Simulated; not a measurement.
# YSbI6: what a guessed cell relaxes into, part 3 of 4

The task: take a trial cell of YSbI6 to zero force and stress.

DFT PBE, scalar-relativistic, plane waves, PAW. The steps go on from the part before.

### Step 4. Full relaxation

The end of the coarse run is made exact in the group found at a tolerance of 0.06 Å and reduced to its primitive cell.

input.yaml reads:

```yaml
crystal:
  lattice:
    - [3.7081956142, -3.8210498998, 0.0]
    - [3.7081956142, 3.8210498998, 0.0]
    - [0.0, 0.0, 10.2809829678]
  atoms:
    - { symbol: "Y", position: [0.5, 0.5, 0.0] }
    - { symbol: Sb, position: [0.0, 0.0, 0.0] }
    - { symbol: I, position: [0.5, 0.5, 0.5] }
    - { symbol: I, position: [0.0, 0.0, 0.5] }
    - { symbol: I, position: [0.0, 0.5, 0.1887344904] }
    - { symbol: I, position: [0.5, 0.0, 0.8112655096] }
    - { symbol: I, position: [0.0, 0.5, 0.8112655096] }
    - { symbol: I, position: [0.5, 0.0, 0.1887344904] }
basis:
  ecutwfc: 420
kpoints:
  mp_grid: { grid: [8, 8, 4] }
hamiltonian:
  xc: pbe
scf:
  occupations: { method: gaussian, width: 0.1 }
output:
  forces: true
  stress: true
  eigenvalues: true
  write_density: true
  write_potential: true
  elf: true
  volumetric_format: npy
relax:
  adjacent_minimum: "off"
  f_tol: 0.01
  max_steps: 80
  cell: { stress_tol: 0.05 }
```

On the command line:

```sh
$ dft run input.yaml --threads 1 --pin off --max-ram 2560MiB --backend cpu --events-out ev --progress --plain --runs-dir out
```

What it wrote:

```text
Warning: RAYON_NUM_THREADS=1 ignored (pool sized by the plan → 1); use --threads N
Engine: dft, x86_64-unknown-linux-gnu
Pseudopotentials: kind: paw
Pseudopotential: Y, paw, valence charge 11, recommended cutoff 420 eV (normal), Y.paw
Pseudopotential: Sb, paw, valence charge 15, recommended cutoff 420 eV (normal), Sb.paw
Pseudopotential: I, paw, valence charge 17, recommended cutoff 420 eV (normal), I.paw
Functional definition: PBE
  parameter kappa = 0.804
  parameter beta = 0.06672455060314922
  exchange = pbe_x(kappa = kappa, mu = beta*pi^2/3)
  correlation = pbe_c(beta = beta)
Crystal: 8 atoms, lattice volume = 291.347 Å³
Basis set: ecut = 420 eV, 5715 PW (Γ), exchange–correlation on 72×72×144 points (8 copies of the dense FFT grid, shifted against one another)
Bands: 77, of which v1, the nominal top of the filled ones, is band 64 counted from 1 (63 counted from 0)
Symmetry: 8 space group operations
Space group: Cmmm (ITA 65), of the structure as read, at distance tolerance 6.6e-5 Å
k-points: 63 of 256
Non-local potential: Y, projectors of the file, l = 0: 3, l = 1: 2, l = 2: 2, l = 3: 1
Non-local potential: Sb, projectors of the file, l = 0: 2, l = 1: 2, l = 2: 2, l = 3: 2
Non-local potential: I, projectors of the file, l = 0: 2, l = 1: 2, l = 2: 2, l = 3: 2
PAW form: soft (Blöchl's): semilocal exchange-correlation on the pseudo side does not see the compensation charge
PAW one-centre angular grid: Y, 590 points (default); XC on 64 Gauss nodes
PAW one-centre angular grid: Sb, 590 points (default); XC on 64 Gauss nodes
PAW one-centre angular grid: I, 590 points (default); XC on 64 Gauss nodes
Initial density: superposition of atomic densities (neutral atoms: chi_scale 0, normalization atom), corrected by the library's trained network
Initial wavefunctions: pseudopotential atomic-orbital guess
Functional: x = pbe(κ = 0.804, μ = 0.2195149727645171), c = pbe(β = 0.06672455060314922)
SCF iter   1: F=—  HF=-55413.267560 eV  |F-HF|=—  |Δ(HF+E_count)|=         —  Δρ=2.37e-3  dr2=4.00e-2  ethr=1.77e-3  ⟨swp⟩=10.3  Hψ=22708  notcnv=0  defer=22
preconditioner: auto → LDOS  [metal: Δε(μ)=0.007 eV  Ē_g=8.248 eV  σ=0.100 eV  W_gap=0.04  n_scr=58 (ndim 8)  ℏωp=15.4 eV  f_vac=0.028  D(μ)=8.00/eV (n_scr^D=54)  β→1.0]
SCF iter   2: F=—  HF=-55413.262237 eV  |F-HF|=—  |Δ(HF+E_count)|=   5.32e-3  Δρ=1.29e-3  dr2=1.31e-2  ethr=3.13e-5  ⟨swp⟩=3.0  Hψ=10064  notcnv=0  defer=36
SCF iter   3: F=—  HF=-55413.261150 eV  |F-HF|=—  |Δ(HF+E_count)|=   1.09e-3  Δρ=7.10e-4  dr2=4.78e-3  ethr=1.02e-5  ⟨swp⟩=2.9  Hψ=8886  notcnv=0  defer=36
SCF iter   4: F=—  HF=-55413.260809 eV  |F-HF|=—  |Δ(HF+E_count)|=   3.42e-4  Δρ=6.29e-4  dr2=1.66e-3  ethr=3.74e-6  ⟨swp⟩=2.0  Hψ=8606  notcnv=0  defer=36
SCF iter   5: F=—  HF=-55413.260280 eV  |F-HF|=—  |Δ(HF+E_count)|=   5.28e-4  Δρ=1.34e-4  dr2=1.35e-4  ethr=1.29e-6  ⟨swp⟩=2.0  Hψ=8587  notcnv=0  defer=36
SCF iter   6: F=—  HF=-55413.260262 eV  |F-HF|=—  |Δ(HF+E_count)|=   1.77e-5  Δρ=4.78e-5  dr2=1.32e-5  ethr=1.06e-7  ⟨swp⟩=2.0  Hψ=5823  notcnv=0  defer=36
SCF iter   7: F=—  HF=-55413.260292 eV  |F-HF|=—  |Δ(HF+E_count)|=   2.98e-5  Δρ=1.50e-5  dr2=8.54e-7  ethr=1.03e-8  ⟨swp⟩=2.0  Hψ=6671  notcnv=0  defer=36
SCF iter   8: F=—  HF=-55413.260292 eV  |F-HF|=—  |Δ(HF+E_count)|=   3.82e-9  Δρ=5.28e-6  dr2=1.51e-7  ethr=6.67e-10  ⟨swp⟩=2.0  Hψ=8660  notcnv=0  defer=36
SCF iter   9: F=-55413.260292 eV  HF=-55413.260292 eV  |F-HF|=4.00e-8  |Δ(HF+E_count)|=   7.92e-9  Δρ=1.95e-6  dr2=4.79e-8  ethr=7.81e-11  ⟨swp⟩=17.6  Hψ=34069  notcnv=0
SCF 1 converged in 9 iterations: F = -55413.260292 eV  dr2 = 4.79e-8
relax step   1: F+E_penalty+E_count = -55413.26029227 eV  Δ(F+E_penalty+E_count) = +0.000e0 eV  max|allowed force component| = 3.884e-2 eV/Å  Δτ_max = 0.0000 Å  P = +0.076 GPa  Ω = 291.347 Å³  (9 SCF iters, dr2 threshold 1.00e-7 eV, accepted)
Crystal: 8 atoms, lattice volume = 292.172 Å³
Basis set: ecut = 420 eV, 5707 PW (Γ), exchange–correlation on 72×72×144 points (8 copies of the dense FFT grid, shifted against one another)
Initial density: handed on by an earlier stage of this run
Initial wavefunctions: those handed on with the density
iter 1 solved again at ethr=2.97e-5 eV; its pass at ethr=3.10e-3 eV (dr2=3.80e-2 eV) is discarded
SCF iter   1: F=—  HF=-55413.272617 eV  |F-HF|=—  |Δ(HF+E_count)|=         —  Δρ=1.40e-3  dr2=3.78e-2  ethr=2.97e-5  ⟨swp⟩=2.0  Hψ=23366  notcnv=0
preconditioner: auto → LDOS  [metal: Δε(μ)=0.015 eV  Ē_g=8.259 eV  σ=0.100 eV  W_gap=0.08  n_scr=58 (ndim 8)  ℏωp=15.4 eV  f_vac=0.027  D(μ)=7.14/eV (n_scr^D=46)  β→1.0]
SCF iter   2: F=—  HF=-55413.269910 eV  |F-HF|=—  |Δ(HF+E_count)|=   2.71e-3  Δρ=6.97e-4  dr2=2.21e-3  ethr=2.95e-5  ⟨swp⟩=1.7  Hψ=5038  notcnv=0
SCF iter   3: F=—  HF=-55413.269606 eV  |F-HF|=—  |Δ(HF+E_count)|=   3.04e-4  Δρ=3.08e-4  dr2=6.12e-4  ethr=1.73e-6  ⟨swp⟩=2.0  Hψ=8904  notcnv=0
SCF iter   4: F=—  HF=-55413.269513 eV  |F-HF|=—  |Δ(HF+E_count)|=   9.35e-5  Δρ=6.71e-5  dr2=4.57e-5  ethr=4.78e-7  ⟨swp⟩=2.0  Hψ=8088  notcnv=0
SCF iter   5: F=—  HF=-55413.269526 eV  |F-HF|=—  |Δ(HF+E_count)|=   1.28e-5  Δρ=2.68e-5  dr2=5.69e-6  ethr=3.57e-8  ⟨swp⟩=1.6  Hψ=4960  notcnv=0
SCF iter   6: F=—  HF=-55413.269526 eV  |F-HF|=—  |Δ(HF+E_count)|=   3.70e-8  Δρ=8.86e-6  dr2=6.25e-7  ethr=4.44e-9  ⟨swp⟩=2.0  Hψ=6181  notcnv=0
SCF iter   7: F=-55413.269526 eV  HF=-55413.269526 eV  |F-HF|=2.80e-8  |Δ(HF+E_count)|=   9.99e-8  Δρ=2.58e-6  dr2=4.79e-8  ethr=3.95e-10  ⟨swp⟩=12.7  Hψ=33615  notcnv=0
SCF 2 converged in 7 iterations: F = -55413.269526 eV  dr2 = 4.79e-8
relax step   2: F+E_penalty+E_count = -55413.26952555 eV  Δ(F+E_penalty+E_count) = -9.233e-3 eV  max|allowed force component| = 1.845e-3 eV/Å  Δτ_max = 0.0106 Å  P = +0.102 GPa  Ω = 292.172 Å³  energy of the carried Pulay correction = -8.987e-5 eV  (7 SCF iters, dr2 threshold 5.05e-7 eV, accepted)
Crystal: 8 atoms, lattice volume = 294.718 Å³
Basis set: ecut = 420 eV, 5721 PW (Γ), exchange–correlation on 72×72×144 points (8 copies of the dense FFT grid, shifted against one another)
iter 1 solved again at ethr=1.18e-4 eV; its pass at ethr=3.10e-3 eV (dr2=1.51e-1 eV) is discarded
SCF iter   1: F=—  HF=-55413.326981 eV  |F-HF|=—  |Δ(HF+E_count)|=         —  Δρ=6.23e-3  dr2=1.51e-1  ethr=1.18e-4  ⟨swp⟩=1.7  Hψ=30902  notcnv=0
preconditioner: auto → LDOS  [metal: Δε(μ)=0.007 eV  Ē_g=8.270 eV  σ=0.100 eV  W_gap=0.04  n_scr=58 (ndim 8)  ℏωp=15.3 eV  f_vac=0.039  D(μ)=4.87/eV (n_scr^D=30)  β→1.0]
SCF iter   2: F=—  HF=-55413.293393 eV  |F-HF|=—  |Δ(HF+E_count)|=   3.36e-2  Δρ=3.47e-3  dr2=8.26e-2  ethr=1.18e-4  ⟨swp⟩=2.9  Hψ=7208  notcnv=0
SCF iter   3: F=—  HF=-55413.281876 eV  |F-HF|=—  |Δ(HF+E_count)|=   1.15e-2  Δρ=9.01e-4  dr2=4.28e-3  ethr=6.45e-5  ⟨swp⟩=2.0  Hψ=6497  notcnv=0  defer=4
SCF iter   4: F=—  HF=-55413.281890 eV  |F-HF|=—  |Δ(HF+E_count)|=   1.41e-5  Δρ=6.71e-4  dr2=3.67e-3  ethr=3.34e-6  ⟨swp⟩=2.0  Hψ=8887  notcnv=0  defer=4
SCF iter   5: F=—  HF=-55413.281324 eV  |F-HF|=—  |Δ(HF+E_count)|=   5.66e-4  Δρ=1.17e-4  dr2=5.88e-5  ethr=2.87e-6  ⟨swp⟩=2.0  Hψ=8192  notcnv=0  defer=4
SCF iter   6: F=—  HF=-55413.281352 eV  |F-HF|=—  |Δ(HF+E_count)|=   2.78e-5  Δρ=3.64e-5  dr2=5.98e-6  ethr=4.59e-8  ⟨swp⟩=2.1  Hψ=8863  notcnv=0  defer=4
SCF iter   7: F=-55413.281354 eV  HF=-55413.281354 eV  |F-HF|=3.54e-7  |Δ(HF+E_count)|=   2.02e-6  Δρ=9.77e-6  dr2=5.33e-7  ethr=4.48e-10  ⟨swp⟩=14.5  Hψ=39691  notcnv=0
SCF 3 converged in 7 iterations: F = -55413.281354 eV  dr2 = 5.33e-7
relax step   3: F+E_penalty+E_count = -55413.28135383 eV  Δ(F+E_penalty+E_count) = -1.183e-2 eV  max|allowed force component| = 7.033e-3 eV/Å  Δτ_max = 0.0197 Å  P = +0.303 GPa  Ω = 294.718 Å³  energy of the carried Pulay correction = -3.655e-4 eV  (7 SCF iters, dr2 threshold 5.74e-7 eV, accepted)
[... 12 lines left out ...]
relax step   4: F+E_penalty+E_count = -55413.29358175 eV  Δ(F+E_penalty+E_count) = -1.223e-2 eV  max|allowed force component| = 4.445e-2 eV/Å  Δτ_max = 0.0091 Å  P = -0.056 GPa  Ω = 297.395 Å³  energy of the carried Pulay correction = -6.529e-4 eV  (7 SCF iters, dr2 threshold 8.00e-7 eV, accepted)
[... 12 lines left out ...]
relax step   5: F+E_penalty+E_count = -55413.29735167 eV  Δ(F+E_penalty+E_count) = -3.770e-3 eV  max|allowed force component| = 7.329e-3 eV/Å  Δτ_max = 0.0084 Å  P = +0.013 GPa  Ω = 296.395 Å³  energy of the carried Pulay correction = -5.458e-4 eV  (7 SCF iters, dr2 threshold 2.60e-7 eV, accepted)
Initial wavefunctions: pseudopotential atomic-orbital guess (no wavefunctions were taken with the density)
iter 1 solved again at ethr=1.16e-6 eV; its pass at ethr=3.10e-3 eV (dr2=1.48e-3 eV) is discarded
SCF iter   1: F=—  HF=-55413.270701 eV  |F-HF|=—  |Δ(HF+E_count)|=         —  Δρ=6.32e-4  dr2=3.43e-5  ethr=1.16e-6  ⟨swp⟩=3.0  Hψ=33706  notcnv=0
preconditioner: auto → LDOS  [metal: Δε(μ)=0.004 eV  Ē_g=8.232 eV  σ=0.100 eV  W_gap=0.02  n_scr=58 (ndim 8)  ℏωp=15.3 eV  f_vac=0.037  D(μ)=5.87/eV (n_scr^D=38)  β→1.0]
SCF iter   2: F=—  HF=-55413.297661 eV  |F-HF|=—  |Δ(HF+E_count)|=   2.70e-2  Δρ=3.26e-5  dr2=9.71e-6  ethr=2.68e-8  ⟨swp⟩=3.0  Hψ=7036  notcnv=0
SCF iter   3: F=—  HF=-55413.297739 eV  |F-HF|=—  |Δ(HF+E_count)|=   7.80e-5  Δρ=1.93e-5  dr2=1.31e-6  ethr=7.58e-9  ⟨swp⟩=2.8  Hψ=9155  notcnv=0
SCF iter   4: F=—  HF=-55413.297746 eV  |F-HF|=—  |Δ(HF+E_count)|=   7.48e-6  Δρ=1.08e-5  dr2=5.37e-7  ethr=1.02e-9  ⟨swp⟩=2.0  Hψ=8881  notcnv=0
SCF iter   5: F=—  HF=-55413.297746 eV  |F-HF|=—  |Δ(HF+E_count)|=   1.65e-7  Δρ=3.43e-6  dr2=7.20e-8  ethr=4.20e-10  ⟨swp⟩=2.0  Hψ=8819  notcnv=0
SCF iter   6: F=—  HF=-55413.297746 eV  |F-HF|=—  |Δ(HF+E_count)|=   5.55e-8  Δρ=1.27e-6  dr2=4.83e-9  ethr=5.63e-11  ⟨swp⟩=2.8  Hψ=7548  notcnv=0
SCF iter   7: F=—  HF=-55413.297746 eV  |F-HF|=—  |Δ(HF+E_count)|=   3.15e-8  Δρ=3.12e-7  dr2=4.50e-10  ethr=3.78e-12  ⟨swp⟩=2.0  Hψ=6418  notcnv=0
SCF iter   8: F=-55413.297746 eV  HF=-55413.297746 eV  |F-HF|=7.28e-12  |Δ(HF+E_count)|=   1.40e-9  Δρ=8.43e-8  dr2=5.30e-11  ethr=1.00e-12  ⟨swp⟩=10.4  Hψ=25921  notcnv=0
SCF 6 converged in 8 iterations: F = -55413.297746 eV  dr2 = 5.30e-11
relax step   6: F+E_penalty+E_count = -55413.29774647 eV  Δ(F+E_penalty+E_count) = -3.948e-4 eV  max|allowed force component| = 7.330e-3 eV/Å  Δτ_max = 0.0000 Å  P = +0.011 GPa  Ω = 296.395 Å³  stress off target by 3.93e-2 GPa  SCF on the basis re-selected at this cell (its energy is not comparable with the rows above)  (8 SCF iters)
basis re-selected at this cell: Δ(F+E_penalty+E_count) = -3.948e-4 eV, ΔP = -0.002 GPa vs the last step (what re-selecting the basis moved, of the pressure what is left beyond the Pulay correction that the steps carried, after the strain that the cell walked since its last selection, with what the two solves' SCF thresholds leave and, on support functions, any second-order correction that the steps lacked; it is no measure of the basis error at this ecutwfc). This SCF's stress stands 3.93e-2 GPa from its target on what of the cell is left free (relax.cell.stress_tol is 5.00e-2 GPa) and its largest allowed force component is 7.33e-3 eV/Å (relax.f_tol is 1.00e-2 eV/Å): within both
SCF converged after 8 iterations
Free energy (F): -55413.297746 eV
Harris-Foulkes:  -55413.297746 eV  (|F-HF|=7.28e-12)
Internal energy: -55413.268430 eV  (E = F + TS)
E sigma→0 (E₀):  -55413.283088 eV
Entropy (-TS):   -0.029316 eV (-3.665 meV/atom)
Fermi energy:    7.390810 eV
--- Per-component energies (eV) ---
  E_band       = -2568.015528
  E_kinetic    = 1639.437627
  E_local      = -14459.091843  (includes V_loc(G=0)·N_el)
  E_nonlocal   = -139.253609
  E_hartree    = 7243.575622
  E_xc         = -1078.287524
  E_vxc        = -1064.108243  (∫ρ·V_xc dr)
  E_paw        = -36289.712129  (= ΣΔE_a)
  E_vpaw       = -3032.150839  (= ΣTr[D̂ρ^β])
  E_aug_tail   = -0.000023  (compensation charges beyond the density's cutoff)
  E_ewald      = -12329.936551
  E_smearing   = -0.029316  (= −TS)
  E_closure    = -0.000000  (closes the sum)
  Σ components = -55413.297746   (vs F -55413.297746, Δ=0.00e0)
--- Forces (eV/Å), atoms counted from 1 ---
  atom   1  Y      0.00000000     0.00000000     0.00000000
  atom   2  Sb    -0.00000000     0.00000000     0.00000000
  atom   3  I     -0.00000000     0.00000000     0.00000000
  atom   4  I      0.00000000     0.00000000     0.00000000
  atom   5  I      0.00000000     0.00000000    -0.00732986
  atom   6  I      0.00000000     0.00000000     0.00732986
  atom   7  I      0.00000000     0.00000000     0.00732986
  atom   8  I      0.00000000     0.00000000    -0.00732986
  max |Σ_I F_I| component: 2.60e-18 eV/Å
--- Stress (GPa, compression-positive) ---
        0.039296       0.000000       0.000000
        0.000000      -0.012164       0.000000
        0.000000       0.000000       0.007011
  P = ⅓ Tr σ = 0.0114 GPa (0.114 kbar)
--- Band table (eV; the first three rows and the last of 63) ---
  k-point 0: bands = ["-38.2515", "-38.2512", "-38.2482", "-38.2480", "-38.2462", "-38.2459", "-38.2428", "-38.2428", "-38.2356", "-38.2355", "-38.2353", "-38.2352", "-38.2156", "-38.2144", "-38.2139", "-38.2136", "-38.2125", "-38.2122", "-38.2118", "-38.2107", "-36.9304", "-36.8976", "-36.8975", "-36.8706", "-36.8477", "-36.8166", "-36.7822", "-36.7411", "-36.7392", "-36.6524", "-36.6496", "-22.8353", "-22.8255", "-22.7344", "-22.6960", "-22.6809", "-16.8731", "-16.8511", "-16.7635", "-6.7832", "-6.1826", "-5.4776", "-5.1945", "-4.5124", "-3.5957", "-1.9648", "1.9574", "2.4059", "2.6183", "3.1824", "3.5485", "3.6278", "3.7822", "4.4043", "4.6717", "4.8773", "5.5627", "5.6336", "5.6450", "5.7885", "6.0669", "6.5221", "7.0797", "7.2399", "7.7333", "7.7617", "7.7948", "8.0587", "8.1639", "9.9241", "10.0004", "10.0252", "10.0301", "11.2359", "12.3069", "12.7127", "12.8119"]
  k-point 1: bands = ["-38.2515", "-38.2513", "-38.2482", "-38.2480", "-38.2462", "-38.2459", "-38.2428", "-38.2428", "-38.2356", "-38.2355", "-38.2353", "-38.2352", "-38.2156", "-38.2144", "-38.2139", "-38.2136", "-38.2126", "-38.2122", "-38.2118", "-38.2107", "-36.9304", "-36.8976", "-36.8975", "-36.8706", "-36.8477", "-36.8166", "-36.7822", "-36.7411", "-36.7392", "-36.6524", "-36.6496", "-22.8353", "-22.8255", "-22.7344", "-22.6960", "-22.6809", "-16.8731", "-16.8511", "-16.7635", "-6.7792", "-6.1910", "-5.4774", "-5.1948", "-4.5031", "-3.5957", "-1.9730", "1.9613", "2.4129", "2.6099", "3.1614", "3.3840", "3.6344", "4.0104", "4.4143", "4.7078", "4.8661", "5.5447", "5.6225", "5.6668", "5.8502", "6.0630", "6.4835", "7.0179", "7.0977", "7.6935", "7.7429", "7.7830", "8.0300", "8.2086", "9.9733", "10.0633", "10.0762", "10.1683", "11.0697", "12.4775", "12.7721", "12.8132"]
  k-point 2: bands = ["-38.2515", "-38.2513", "-38.2482", "-38.2480", "-38.2462", "-38.2459", "-38.2428", "-38.2428", "-38.2356", "-38.2355", "-38.2353", "-38.2352", "-38.2156", "-38.2144", "-38.2139", "-38.2136", "-38.2126", "-38.2122", "-38.2118", "-38.2107", "-36.9304", "-36.8976", "-36.8975", "-36.8706", "-36.8477", "-36.8166", "-36.7822", "-36.7411", "-36.7392", "-36.6524", "-36.6496", "-22.8353", "-22.8255", "-22.7344", "-22.6960", "-22.6809", "-16.8731", "-16.8511", "-16.7635", "-6.7751", "-6.1996", "-5.4772", "-5.1950", "-4.4937", "-3.5956", "-1.9813", "1.9653", "2.4203", "2.6014", "3.1406", "3.2964", "3.6411", "4.1668", "4.4243", "4.7445", "4.8553", "5.5267", "5.6105", "5.6881", "5.9184", "6.0586", "6.5211", "6.7210", "7.1225", "7.6195", "7.7501", "7.7709", "8.0031", "8.2530", "10.0228", "10.0964", "10.1263", "10.3826", "10.8587", "12.7079", "12.7200", "12.7634"]
  k-point 62: bands = ["-38.2501", "-38.2499", "-38.2494", "-38.2492", "-38.2455", "-38.2455", "-38.2435", "-38.2435", "-38.2359", "-38.2355", "-38.2353", "-38.2350", "-38.2154", "-38.2143", "-38.2142", "-38.2136", "-38.2125", "-38.2122", "-38.2119", "-38.2107", "-36.9304", "-36.8975", "-36.8971", "-36.8706", "-36.8477", "-36.8166", "-36.7822", "-36.7411", "-36.7392", "-36.6524", "-36.6496", "-22.8353", "-22.8258", "-22.7338", "-22.6962", "-22.6809", "-16.8690", "-16.8609", "-16.7716", "-6.1323", "-5.8803", "-5.7739", "-5.5233", "-4.2352", "-3.8660", "-2.9066", "1.7897", "1.8287", "2.5964", "2.6824", "2.9345", "3.9797", "3.9849", "4.1016", "4.9986", "5.4008", "5.5579", "5.7333", "6.0336", "6.1213", "6.3726", "6.5494", "7.5854", "7.6740", "7.8876", "8.1298", "8.2238", "8.6429", "8.7381", "9.2353", "9.2630", "9.8020", "10.9497", "12.8416", "12.9177", "13.1346", "13.1626"]
--- Relaxed structure (5 steps of the walk, 5 accepted, 1 SCFs on fresh bases) ---
  F+E_penalty+E_count = -55413.29774647 eV   max|allowed force component| = 7.330e-3 eV/Å   (the final SCF, on the basis selected at the relaxed cell)
  cell:  # Å, volume = 296.3946 Å³
    - [3.5940075852840963, -3.9775502274790093, 0.0]
    - [3.5940075852840963, 3.9775502274790093, 0.0]
    - [0.0, 0.0, 10.366822824366624]
  atoms:
    - { symbol: Y, position: [0.49999999999999994, 0.49999999999999994, 0.0] }
    - { symbol: Sb, position: [1.6235492200010102e-35, 3.240927177100473e-36, 0.0] }
    - { symbol: I, position: [0.49999999999999994, 0.49999999999999994, 0.49999999999999994] }
    - { symbol: I, position: [3.251212615269719e-36, -9.74335240763991e-36, 0.49999999999999994] }
    - { symbol: I, position: [0.0, 0.49999999999999994, 0.1857159964868356] }
    - { symbol: I, position: [0.49999999999999994, 0.0, 0.8142840035131643] }
    - { symbol: I, position: [0.0, 0.49999999999999994, 0.8142840035131643] }
    - { symbol: I, position: [0.49999999999999994, 0.0, 0.1857159964868356] }
```

It took 17 min on 1 thread of Intel Xeon at 2.50GHz (Skylake/Cascade Lake), shared host; peak memory 1.2 GiB.

The steps of the relaxation:

| step | energy from step 1 (eV/cell) | largest force component (eV/Å) | pressure (GPa) | volume (Å³) |
| --- | --- | --- | --- | --- |
| 1 | 0.0000 | 0.0388 | 0.08 | 291.35 |
| 2 | -0.0092 | 0.0018 | 0.10 | 292.17 |
| 3 | -0.0211 | 0.0070 | 0.30 | 294.72 |
| 4 | -0.0333 | 0.0444 | -0.06 | 297.40 |
| 5 | -0.0371 | 0.0073 | 0.01 | 296.39 |
| 6 | -0.0375 | 0.0073 | 0.01 | 296.39 |

Step 1 is the start. Step 6 repeats the geometry before it on a plane-wave basis chosen anew for that cell, so its energy need not be comparable with the rows above.

Lengths and angles in the start's conventional setting:

|  | before | after | change |
| --- | --- | --- | --- |
| a (Å) | 7.416 | 7.188 | -3.1 % |
| b (Å) | 7.642 | 7.955 | +4.1 % |
| c (Å) | 10.281 | 10.367 | +0.8 % |
| volume (Å³/atom) | 36.42 | 37.05 | +1.7 % |
| shortest distance (Å) | 3.294 | 3.300 | +0.2 % |
| space group (0.01 Å) | Cmmm | Cmmm | same |

Forces and stress were held to the start's 8 operations: a distortion of lower symmetry was not tested.

Axes a, b and c in the maps are those of this run's conventional cell (a, b, c = 7.188, 7.955, 10.367 Å).

Density in a lattice plane of the grid's cell (edges 7.19 and 10.37 Å, at 0.000 of the third edge), which holds Y and Sb and I.

Ten even steps from ' ' (0.01 e/Å³) to '@' (23.03 e/Å³):
```
::              ..              
                                
                                
                                
                                
                                
                                
                                
::..          ..::..          ..
%%--          --%%--          --
::..          ..::..          ..
                                
                                
                                
                                
                                
                                
                                
::              ..              
@@--          ......          --
```
Columns run along the first of these edges and rows up along the second, over one cell in 16 and 20 even steps from the bottom left corner. Atoms in the plane (fractional): Y at (0.50, 0.00), Sb at (0.00, 0.00), I at (0.50, 0.50), I at (0.00, 0.50).

ELF in the same plane.

Ten even steps from '0' (0.00) to '9' (0.84):
```
1255205999502552
4442100353001244
3211010000010112
0000000000000000
0000000000000000
1100000111000001
8740004898400047
8884148888841488
4676267646762676
8366266373662663
4676267646762676
8884148888841488
8740004898400047
1100000111000001
0000000000000000
0000000000000000
3211010000010112
4442100353001244
1255205999502552
0046318949813640
```
Columns run along the first of these edges and rows up along the second, over one cell in 16 and 20 even steps from the bottom left corner. Atoms in the plane (fractional): Y at (0.50, 0.00), Sb at (0.00, 0.00), I at (0.50, 0.50), I at (0.00, 0.50).

Both are smooth fields of the valence electrons: close to the nuclei they are not physical.

The highest ELF values outside the cores: 0.82 beside I, off the lines to its neighbours, 1.4 Å from I; 0.59 beside Sb, off the lines to its neighbours, 1.4 Å from Sb.

(Continued in part 4 of 4.)
